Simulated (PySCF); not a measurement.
# digermathiane (Ge2H6S): core binding energies at several levels of theory, part 2 of 2

PySCF 2.14.0. Atoms count from 0. Earlier steps stand in the parts before.

### 7 Core-electron binding energies: HF, X2C

What the job is given:

```
{"job": {"kind": "xps", "xc": "HF"}, "charge": 0, "multiplicity": 1}
Ge     1.557185     0.585078     0.223250
S      0.022553     0.771741    -1.384167
Ge    -1.601228    -0.450934    -0.465793
H      1.969450    -0.888846     0.391919
H      2.748989     1.431992    -0.244301
H      0.998439     1.117358     1.555923
H     -1.135999    -1.908741    -0.295609
H     -2.780069    -0.367818    -1.445397
H     -1.990344     0.131055     0.905926
```

With the program's defaults for keys left out, this is: delta-SCF UKS HF, pcX-2 on the ionised atom, pcseg-1 elsewhere, spin-free X2C.

Standard output:

```text
ground state, core basis on atom 1 (S), 144 functions
  cycle   1  E = -4586.74486264  |g| = 3.27e-01
  cycle   2  E = -4586.78451021  |g| = 1.41e-01
  cycle   3  E = -4586.79034104  |g| = 3.38e-02
  cycle   4  E = -4586.79090026  |g| = 7.83e-03
  cycle   5  E = -4586.79093253  |g| = 2.22e-03
  cycle   6  E = -4586.79093731  |g| = 7.40e-04
  cycle   7  E = -4586.79093782  |g| = 1.69e-04
  E(ground) = -4586.79093782 Eh
hole in S 1s of atom 1
  cycle   1  E = -4494.55894533  |g| = 5.05e+00
  cycle   2  E = -4495.59302890  |g| = 1.17e+00
  cycle   3  E = -4495.75459548  |g| = 1.42e-01
  cycle   4  E = -4495.76064132  |g| = 2.45e-02
  cycle   5  E = -4495.76089195  |g| = 3.92e-03
  cycle   6  E = -4495.76091215  |g| = 1.72e-03
  cycle   7  E = -4495.76091739  |g| = 8.27e-04
  cycle   8  E = -4495.76091901  |g| = 2.75e-04
  E(ion) = -4495.76091901 Eh   <S^2> = 0.7539   hole on atom = 1.000   binding energy = 2477.053 eV
hole in S 2p of atom 1
  cycle   1  E = -4580.16572020  |g| = 1.50e+00
  cycle   2  E = -4580.53335138  |g| = 5.81e-01
  cycle   3  E = -4580.60810803  |g| = 2.86e-02
  cycle   4  E = -4580.60865037  |g| = 9.62e-03
  cycle   5  E = -4580.60873135  |g| = 3.64e-03
  cycle   6  E = -4580.60875155  |g| = 1.24e-03
  cycle   7  E = -4580.60875417  |g| = 4.75e-04
  E(ion) = -4580.60875417 Eh   <S^2> = 0.7580   hole on atom = 1.001   binding energy = 168.226 eV
  2p3/2 = 167.848 eV   2p1/2 = 169.033 eV
```

Run time: 13 s. Hardware: 1 thread of Arm Neoverse N1, shared host; peak memory 0.44 GiB.

Binding energies by hole, beside the orbital energy of the ground state; the difference holds orbital relaxation and, for a density functional, its self-interaction error:

```
     hole  stands for            environment  ΔSCF (eV; 2p as the shell's mean)  −ε (eV)   ⟨S²⟩
S1s on S1          S1  sulfur bonded to 2 Ge                            2477.05   2509.8  0.754
S2p on S1          S1  sulfur bonded to 2 Ge                             168.24    180.3  0.758
```

With the spin-orbit splitting: S1 2p3/2 167.85, 2p1/2 169.03 eV. The table gives each 2p level as the mean over the whole 2p shell (two parts 2p3/2, one part 2p1/2), which differs a little from the single hole in the log.

### 8 X-ray photoelectron lines: SCAN, X2C

The job, as its differences from that of step 7:

```diff
@@ -1,2 +1,2 @@
-{"job": {"kind": "xps", "xc": "HF"}, "charge": 0, "multiplicity": 1}
+{"job": {"kind": "xps", "basis": "pcX-1"}, "charge": 0, "multiplicity": 1}
 Ge     1.557185     0.585078     0.223250
```

Method: delta-SCF UKS SCAN, pcX-1 on the ionised atom, pcseg-1 elsewhere, spin-free X2C.

Standard output:

```text
ground state, core basis on atom 1 (S), 124 functions
  cycle   1  E = -4590.83922206  |g| = 2.92e-01
  cycle   2  E = -4590.80446428  |g| = 4.36e-01
  cycle   3  E = -4590.86156390  |g| = 6.05e-02
  cycle   4  E = -4590.86266092  |g| = 1.50e-02
  cycle   5  E = -4590.86274248  |g| = 3.04e-03
  cycle   6  E = -4590.86273903  |g| = 1.22e-03
  cycle   7  E = -4590.86274285  |g| = 1.86e-04
  E(ground) = -4591.12250298 Eh
hole in S 1s of atom 1
  cycle   1  E = -4498.63097399  |g| = 5.08e+00
  cycle   2  E = -4498.91040311  |g| = 2.16e+00
  cycle   3  E = -4499.19533015  |g| = 1.06e+00
  cycle   4  E = -4499.79373806  |g| = 3.48e-01
  cycle   5  E = -4499.86290665  |g| = 7.52e-02
  cycle   6  E = -4499.86523165  |g| = 3.06e-02
  cycle   7  E = -4499.86578751  |g| = 5.71e-03
  cycle   8  E = -4499.86580717  |g| = 6.60e-04
  cycle   9  E = -4499.86580779  |g| = 2.91e-04
  E(ion) = -4500.11822897 Eh   <S^2> = 0.7513   hole on atom = 1.000   binding energy = 2476.352 eV
hole in S 2p of atom 1
  cycle   1  E = -4584.18826210  |g| = 1.52e+00
  cycle   2  E = -4584.05163740  |g| = 1.29e+00
  cycle   3  E = -4584.58992369  |g| = 2.89e-01
  cycle   4  E = -4584.63918358  |g| = 9.49e-02
  cycle   5  E = -4584.64540210  |g| = 2.02e-02
  cycle   6  E = -4584.64561110  |g| = 1.03e-02
  cycle   7  E = -4584.64567888  |g| = 1.03e-03
  cycle   8  E = -4584.64567767  |g| = 5.73e-04
  cycle   9  E = -4584.64567678  |g| = 9.37e-05
  E(ion) = -4584.91346718 Eh   <S^2> = 0.7532   hole on atom = 1.001   binding energy = 168.956 eV
  2p3/2 = 168.716 eV   2p1/2 = 169.954 eV
```

Run time: 8.9 s. Hardware: 1 thread of Arm Neoverse N1, shared host; peak memory 0.4 GiB.

The holes in one table. −ε is the ground-state orbital energy:

```
     hole  stands for            environment  ΔSCF (eV; 2p as the shell's mean)  −ε (eV)   ⟨S²⟩
S1s on S1          S1  sulfur bonded to 2 Ge                            2476.35   2414.8  0.751
S2p on S1          S1  sulfur bonded to 2 Ge                             169.13    157.9  0.753
```

With the spin-orbit splitting: S1 2p3/2 168.72, 2p1/2 169.95 eV. The table gives each 2p level as the mean over the whole 2p shell (two parts 2p3/2, one part 2p1/2), which differs a little from the single hole in the log.

### 9 Core-electron binding energies: SCAN, X2C

The job, as its differences from that of step 8:

```diff
@@ -1,2 +1,2 @@
-{"job": {"kind": "xps", "basis": "pcX-1"}, "charge": 0, "multiplicity": 1}
+{"job": {"kind": "xps", "basis": "def2-TZVP"}, "charge": 0, "multiplicity": 1}
 Ge     1.557185     0.585078     0.223250
```

Method: delta-SCF UKS SCAN, def2-TZVP on the ionised atom, pcseg-1 elsewhere, spin-free X2C.

Standard output:

```text
ground state, core basis on atom 1 (S), 121 functions
  cycle   1  E = -4590.72730760  |g| = 2.95e-01
  cycle   2  E = -4590.68942236  |g| = 4.49e-01
  cycle   3  E = -4590.75130965  |g| = 6.14e-02
  cycle   4  E = -4590.75250711  |g| = 1.39e-02
  cycle   5  E = -4590.75257155  |g| = 1.45e-03
  cycle   6  E = -4590.75257721  |g| = 7.16e-04
  cycle   7  E = -4590.75257987  |g| = 2.38e-04
  E(ground) = -4591.01508432 Eh
hole in S 1s of atom 1
  cycle   1  E = -4498.50181374  |g| = 3.45e+00
  cycle   2  E = -4498.64780392  |g| = 1.79e+00
  cycle   3  E = -4499.08934020  |g| = 8.82e-01
  cycle   4  E = -4499.57167394  |g| = 2.23e-01
  cycle   5  E = -4499.59863907  |g| = 7.99e-02
  cycle   6  E = -4499.60246489  |g| = 1.20e-02
  cycle   7  E = -4499.60253794  |g| = 2.00e-03
  cycle   8  E = -4499.60254070  |g| = 7.75e-04
  cycle   9  E = -4499.60253744  |g| = 6.39e-05
  E(ion) = -4499.85931400 Eh   <S^2> = 0.7512   hole on atom = 1.000   binding energy = 2480.475 eV
hole in S 2p of atom 1
  cycle   1  E = -4584.07247520  |g| = 1.47e+00
  cycle   2  E = -4583.87855455  |g| = 1.23e+00
  cycle   3  E = -4584.44174770  |g| = 3.34e-01
  cycle   4  E = -4584.51561253  |g| = 9.39e-02
  cycle   5  E = -4584.52179720  |g| = 2.86e-02
  cycle   6  E = -4584.52229339  |g| = 6.71e-03
  cycle   7  E = -4584.52232493  |g| = 1.08e-03
  cycle   8  E = -4584.52232338  |g| = 5.60e-04
  cycle   9  E = -4584.52232615  |g| = 1.15e-04
  E(ion) = -4584.79326125 Eh   <S^2> = 0.7535   hole on atom = 1.001   binding energy = 169.304 eV
  2p3/2 = 169.053 eV   2p1/2 = 170.269 eV
```

Run time: 10 s. Hardware: 1 thread of Arm Neoverse N1, shared host; peak memory 0.4 GiB.

The holes in one table. −ε is the ground-state orbital energy:

```
     hole  stands for            environment  ΔSCF (eV; 2p as the shell's mean)  −ε (eV)   ⟨S²⟩
S1s on S1          S1  sulfur bonded to 2 Ge                            2480.47   2416.0  0.751
S2p on S1          S1  sulfur bonded to 2 Ge                             169.46    158.1  0.753
```

With the spin-orbit splitting: S1 2p3/2 169.05, 2p1/2 170.27 eV. The table gives each 2p level as the mean over the whole 2p shell (two parts 2p3/2, one part 2p1/2), which differs a little from the single hole in the log.

### 10 X-ray photoelectron lines: SCAN, non-relativistic

The job, as its differences from that of step 9:

```diff
@@ -1,2 +1,2 @@
-{"job": {"kind": "xps", "basis": "def2-TZVP"}, "charge": 0, "multiplicity": 1}
+{"job": {"kind": "xps", "x2c": false}, "charge": 0, "multiplicity": 1}
 Ge     1.557185     0.585078     0.223250
```

Method: delta-SCF UKS SCAN, pcX-2 on the ionised atom, pcseg-1 elsewhere, non-relativistic.

Standard output:

```text
ground state, core basis on atom 1 (S), 144 functions
  cycle   1  E = -4555.30726439  |g| = 5.14e-01
  cycle   2  E = -4555.26919107  |g| = 4.80e-01
  cycle   3  E = -4555.32630695  |g| = 2.17e-01
  cycle   4  E = -4555.33965443  |g| = 3.74e-02
  cycle   5  E = -4555.34003597  |g| = 8.40e-03
  cycle   6  E = -4555.34005450  |g| = 2.54e-03
  cycle   7  E = -4555.34005223  |g| = 1.02e-03
  cycle   8  E = -4555.34004467  |g| = 1.09e-04
  E(ground) = -4555.59942604 Eh
hole in S 1s of atom 1
  cycle   1  E = -4463.40278292  |g| = 5.04e+00
  cycle   2  E = -4463.62209191  |g| = 2.19e+00
  cycle   3  E = -4463.89202875  |g| = 1.10e+00
  cycle   4  E = -4464.55315706  |g| = 3.56e-01
  cycle   5  E = -4464.62517770  |g| = 9.25e-02
  cycle   6  E = -4464.62844237  |g| = 3.36e-02
  cycle   7  E = -4464.62899049  |g| = 8.28e-03
  cycle   8  E = -4464.62903003  |g| = 7.97e-04
  cycle   9  E = -4464.62902797  |g| = 2.77e-04
  E(ion) = -4464.87966242 Eh   <S^2> = 0.7513   hole on atom = 1.000   binding energy = 2468.611 eV
hole in S 2p of atom 1
  cycle   1  E = -4548.66801626  |g| = 1.53e+00
  cycle   2  E = -4548.49152019  |g| = 1.32e+00
  cycle   3  E = -4549.06329800  |g| = 3.05e-01
  cycle   4  E = -4549.11815763  |g| = 1.05e-01
  cycle   5  E = -4549.12532222  |g| = 2.59e-02
  cycle   6  E = -4549.12561606  |g| = 1.39e-02
  cycle   7  E = -4549.12572695  |g| = 1.23e-03
  cycle   8  E = -4549.12572681  |g| = 6.50e-04
  cycle   9  E = -4549.12572807  |g| = 1.45e-04
  E(ion) = -4549.39261785 Eh   <S^2> = 0.7535   hole on atom = 1.001   binding energy = 168.896 eV
  2p3/2 = 168.635 eV   2p1/2 = 169.856 eV
```

It took 11 s on 1 thread of Arm Neoverse N1, shared host; peak memory 0.4 GiB.

Binding energies by hole, beside the orbital energy of the ground state; the difference holds orbital relaxation and, for a density functional, its self-interaction error:

```
     hole  stands for            environment  ΔSCF (eV; 2p as the shell's mean)  −ε (eV)   ⟨S²⟩
S1s on S1          S1  sulfur bonded to 2 Ge                            2468.61   2407.4  0.751
S2p on S1          S1  sulfur bonded to 2 Ge                             169.04    158.0  0.754
```

With the spin-orbit splitting: S1 2p3/2 168.63, 2p1/2 169.86 eV. The table gives each 2p level as the mean over the whole 2p shell (two parts 2p3/2, one part 2p1/2), which differs a little from the single hole in the log.

### 11 What came out

What follows sums up all 2 parts.

| quantity | value |
| --- | --- |
| rotational constants (main isotopes) | 7.50, 1.10, 0.98 GHz |
| S1s binding energies, SCAN/pcX-2 | S1 2476.32 eV |
| S2p binding energies, SCAN/pcX-2 | S1 169.00 eV |
| S1s binding energies, B3LYP/pcX-2 | S1 2474.13 eV |
| S2p binding energies, B3LYP/pcX-2 | S1 168.62 eV |
| S1s binding energies, PBE0/pcX-2 | S1 2473.56 eV |
| S2p binding energies, PBE0/pcX-2 | S1 168.48 eV |
| S1s binding energies, PBE/pcX-2 | S1 2472.24 eV |
| S2p binding energies, PBE/pcX-2 | S1 168.12 eV |
| S1s binding energies, HF/pcX-2 | S1 2477.05 eV |
| S2p binding energies, HF/pcX-2 | S1 168.24 eV |
| S1s binding energies, SCAN/pcX-1 | S1 2476.35 eV |
| S2p binding energies, SCAN/pcX-1 | S1 169.13 eV |
| S1s binding energies, SCAN/def2-TZVP | S1 2480.47 eV |
| S2p binding energies, SCAN/def2-TZVP | S1 169.46 eV |
| S1s binding energies, SCAN/pcX-2, non-relativistic | S1 2468.61 eV |
| S2p binding energies, SCAN/pcX-2, non-relativistic | S1 169.04 eV |

The start of the PBE0/def2-SVP relaxation was shaken at random by about 0.01 Å, so part of the energy gained, and of the first lengths quoted, undoes that. Over 3 steps the energy fell by 0.118 eV; of the close pairs, Ge2–H7 changed most, 1.467 to 1.535 Å. No frequency check was run at this level, so the end point may be a saddle.
